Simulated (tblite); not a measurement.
# GaHSeCl2 (SMILES [Cl][Ga]([Cl])[SeH]), step by step

We compute energy and gradient (GFN1-xTB), then energy and forces (GFN1-xTB), then energy and gradient (GFN1-xTB) of GaHSeCl2. The setting varied is the electronic temperature. Input form: an ASE script.

The calculation is run with tblite 0.8.0.

8 further runs of the same task are left out: 8 set aside as unsound or not needed.

## 1. The system as given

GaHSeCl2 has 5 atoms, charge 0, and is taken as a singlet. As SMILES, `[Cl][Ga]([Cl])[SeH]`. The shape is that of a PBE0-D4/def2-TZVP optimisation.

Bond lengths: Cl1–Ga2 2.125 Å, Ga2–Cl3 2.127 Å, Ga2–Se4 2.299 Å, Se4–H5 1.470 Å. Angles: Cl1–Ga2–Cl3 117.8°, Cl1–Ga2–Se4 120.0°, Cl3–Ga2–Se4 122.1°, Ga2–Se4–H5 90.8°.

## 2. Energy and forces at GFN1-xTB (ALPB benzaldehyde, electronic temperature 50 K) (run 1)

The input, job.py:

```python
"""GFN1-xTB energy and gradient with ASE"""
import json
import numpy as np
from ase import Atoms
from ase.units import Bohr
from tblite.ase import TBLite
from ase.units import kJ, mol as mol_
from ase.units import Debye

system = Atoms(["Cl", "Ga", "Cl", "Se", "H"], positions=Bohr * np.array([
    [2.957799, -1.542583, 3.694604],
    [0.511738, -0.726600, 0.616240],
    [-1.121175, -3.826317, -1.354934],
    [-0.293663, 3.396405, -0.487927],
    [-1.960591, 2.560012, -2.546028],
]))
start = system.get_positions()

system.calc = TBLite(
    method="GFN1-xTB",
    electronic_temperature=50,
    solvation=("alpb", "benzaldehyde"),
)
print(f"Potential energy: {system.get_potential_energy() / (kJ / mol_):.6f} kJ/mol")
print(f"Dipole: {np.linalg.norm(system.get_dipole_moment()) / Debye:.4f} D")
print("Charges:", np.round(system.get_charges(), 4))
print("Forces (eV/angstrom):")
for a, F in zip(system, system.get_forces()):
    print(f"{a.symbol:<2} {F[0]:11.6f} {F[1]:11.6f} {F[2]:11.6f}")
json.dump(dict(energy=system.get_potential_energy(), forces=system.get_forces().tolist(), dipole=system.get_dipole_moment().tolist(), charges=system.get_charges().tolist(),
               symbols=system.get_chemical_symbols(), start=start.tolist(), final=system.positions.tolist()), open("results.json", "w"))
```

Launch:

```
$ python job.py
```

The program printed:

```text
------------------------------------------------------------
  cycle        total energy    energy error   density error
------------------------------------------------------------
      1     -13.89516682259  -1.3912575E+01   3.2626846E-01
      2     -13.89856335671  -3.3965341E-03   1.9431305E-01
      3     -13.89549907277   3.0642839E-03   5.9386387E-02
      4     -13.89996668671  -4.4676139E-03   1.7142729E-02
      5     -13.90007345852  -1.0677181E-04   5.3969481E-03
      6     -13.90010367306  -3.0214541E-05   2.5009984E-03
      7     -13.90011234822  -8.6751590E-06   2.4853384E-04
      8     -13.90011241800  -6.9781400E-08   4.5666581E-05
      9     -13.90011241925  -1.2514061E-09   1.9663573E-06
------------------------------------------------------------

 total:                                   0.009 sec
Potential energy: -36494.740135 kJ/mol
Dipole: 2.9887 D
Charges: [-0.2071  0.3376 -0.2069 -0.0056  0.0819]
Forces (eV/angstrom):
Cl    0.156531   -0.131349    0.194741
Ga   -0.155403    0.908412   -0.195244
Cl   -0.063421   -0.251824   -0.080951
Se   -0.207080   -0.773622   -0.246576
H     0.269372    0.248383    0.328030
```

Run time: 0.54 s. Hardware: 1 thread of Intel Xeon at 2.50GHz (Skylake/Cascade Lake), shared host.

## 3. Energy and forces at GFN1-xTB (ALPB benzaldehyde) (run 2)

The input, script.py:

```python
import json
import numpy as np
from ase import Atoms
from ase.units import Bohr
from tblite.ase import TBLite
from ase.units import Debye

molecule = Atoms(["Cl", "Ga", "Cl", "Se", "H"], positions=Bohr * np.array([
    [2.957799, -1.542583, 3.694604],
    [0.511738, -0.726600, 0.616240],
    [-1.121175, -3.826317, -1.354934],
    [-0.293663, 3.396405, -0.487927],
    [-1.960591, 2.560012, -2.546028],
]))
start = molecule.get_positions()

molecule.calc = TBLite(
    method="GFN1-xTB",
    charge=0,
    electronic_temperature=300,
    solvation=("alpb", "benzaldehyde"),
)
print(f"E: {molecule.get_potential_energy():.6f} eV")
print(f"Dipole: {np.linalg.norm(molecule.get_dipole_moment()) / Debye:.4f} D")
print("Charges:", np.round(molecule.get_charges(), 4))
print("Forces (eV/angstrom):")
for a, F in zip(molecule, molecule.get_forces()):
    print(f"{a.symbol:<2} {F[0]:11.6f} {F[1]:11.6f} {F[2]:11.6f}")
json.dump(dict(energy=molecule.get_potential_energy(), forces=molecule.get_forces().tolist(), dipole=molecule.get_dipole_moment().tolist(), charges=molecule.get_charges().tolist(),
               symbols=molecule.get_chemical_symbols(), start=start.tolist(), final=molecule.positions.tolist()), open("results.json", "w"))
```

Launch:

```
$ python script.py
```

The program printed:

```text
------------------------------------------------------------
  cycle        total energy    energy error   density error
------------------------------------------------------------
      1     -13.89516682259  -1.3912575E+01   3.2626846E-01
      2     -13.89856335671  -3.3965341E-03   1.9431305E-01
      3     -13.89549907277   3.0642839E-03   5.9386387E-02
      4     -13.89996668671  -4.4676139E-03   1.7142729E-02
      5     -13.90007345852  -1.0677181E-04   5.3969481E-03
      6     -13.90010367306  -3.0214541E-05   2.5009984E-03
      7     -13.90011234822  -8.6751590E-06   2.4853384E-04
      8     -13.90011241800  -6.9781400E-08   4.5666581E-05
      9     -13.90011241925  -1.2514061E-09   1.9663573E-06
------------------------------------------------------------

 total:                                   0.012 sec
E: -378.241325 eV
Dipole: 2.9887 D
Charges: [-0.2071  0.3376 -0.2069 -0.0056  0.0819]
Forces (eV/angstrom):
Cl    0.156531   -0.131349    0.194741
Ga   -0.155403    0.908412   -0.195244
Cl   -0.063421   -0.251824   -0.080951
Se   -0.207080   -0.773622   -0.246576
H     0.269372    0.248383    0.328030
```

Wall time 0.43 s (1 thread of Intel Xeon at 2.50GHz (Skylake/Cascade Lake), shared host).

## 4. Energy and forces at GFN1-xTB (ALPB benzaldehyde, electronic temperature 1000 K) (run 3)

The input, job.py:

```python
import json
import numpy as np
from ase import Atoms
from ase.units import Bohr
from tblite.ase import TBLite
from ase.units import Hartree
from ase.units import Debye

atoms = Atoms(["Cl", "Ga", "Cl", "Se", "H"], positions=Bohr * np.array([
    [2.957799, -1.542583, 3.694604],
    [0.511738, -0.726600, 0.616240],
    [-1.121175, -3.826317, -1.354934],
    [-0.293663, 3.396405, -0.487927],
    [-1.960591, 2.560012, -2.546028],
]))
start = atoms.get_positions()

atoms.calc = TBLite(
    method="GFN1-xTB",
    electronic_temperature=1000,
    solvation=("alpb", "benzaldehyde"),
)
print(f"Potential energy: {atoms.get_potential_energy() / Hartree:.6f} Eh")
print(f"Dipole: {np.linalg.norm(atoms.get_dipole_moment()) / Debye:.4f} D")
for a, q in zip(atoms, atoms.get_charges()):
    print(f"{a.symbol}{a.index + 1} {q:+.4f}")
print("Forces (eV/angstrom):")
for a, F in zip(atoms, atoms.get_forces()):
    print(f"{a.symbol:<2} {F[0]:11.6f} {F[1]:11.6f} {F[2]:11.6f}")
json.dump(dict(energy=atoms.get_potential_energy(), forces=atoms.get_forces().tolist(), dipole=atoms.get_dipole_moment().tolist(), charges=atoms.get_charges().tolist(),
               symbols=atoms.get_chemical_symbols(), start=start.tolist(), final=atoms.positions.tolist()), open("results.json", "w"))
```

Launch:

```
$ python job.py
```

The program printed:

```text
------------------------------------------------------------
  cycle        total energy    energy error   density error
------------------------------------------------------------
      1     -13.89516682259  -1.3912575E+01   3.2626846E-01
      2     -13.89856335671  -3.3965341E-03   1.9431305E-01
      3     -13.89549907277   3.0642839E-03   5.9386387E-02
      4     -13.89996668671  -4.4676139E-03   1.7142729E-02
      5     -13.90007345852  -1.0677181E-04   5.3969481E-03
      6     -13.90010367306  -3.0214541E-05   2.5009984E-03
      7     -13.90011234822  -8.6751590E-06   2.4853384E-04
      8     -13.90011241800  -6.9781382E-08   4.5666581E-05
      9     -13.90011241925  -1.2514114E-09   1.9663573E-06
------------------------------------------------------------

 total:                                   0.015 sec
Potential energy: -13.900112 Eh
Dipole: 2.9887 D
Cl1 -0.2071
Ga2 +0.3376
Cl3 -0.2069
Se4 -0.0056
H5 +0.0819
Forces (eV/angstrom):
Cl    0.156531   -0.131349    0.194741
Ga   -0.155403    0.908412   -0.195244
Cl   -0.063421   -0.251824   -0.080951
Se   -0.207080   -0.773622   -0.246576
H     0.269372    0.248383    0.328030
```

Run time: 0.52 s. Hardware: 1 thread of Intel Xeon at 2.50GHz (Skylake/Cascade Lake), shared host.

## 5. Summary of results

| quantity | value |
| --- | --- |
| run 1, GFN1-xTB: total energy | -13.90011 Eh |
| run 1, GFN1-xTB: dipole moment | 2.99 D |
| run 1, GFN1-xTB: largest force on an atom | 0.942 eV/Å |

Mulliken charges (run 1, GFN1-xTB) run from -0.21 on Cl1 to +0.34 on Ga2. The largest force (run 3, GFN1-xTB) is 0.94 eV/Å: the shape isn't a stationary point for this species at this level. The largest force (run 2, GFN1-xTB) is 0.94 eV/Å: the shape isn't a stationary point for this species at this level. The largest force (run 1, GFN1-xTB) is 0.94 eV/Å: the shape isn't a stationary point for this species at this level. Mulliken charges (run 2, GFN1-xTB) run from -0.21 on Cl1 to +0.34 on Ga2. Mulliken charges (run 3, GFN1-xTB) run from -0.21 on Cl1 to +0.34 on Ga2.
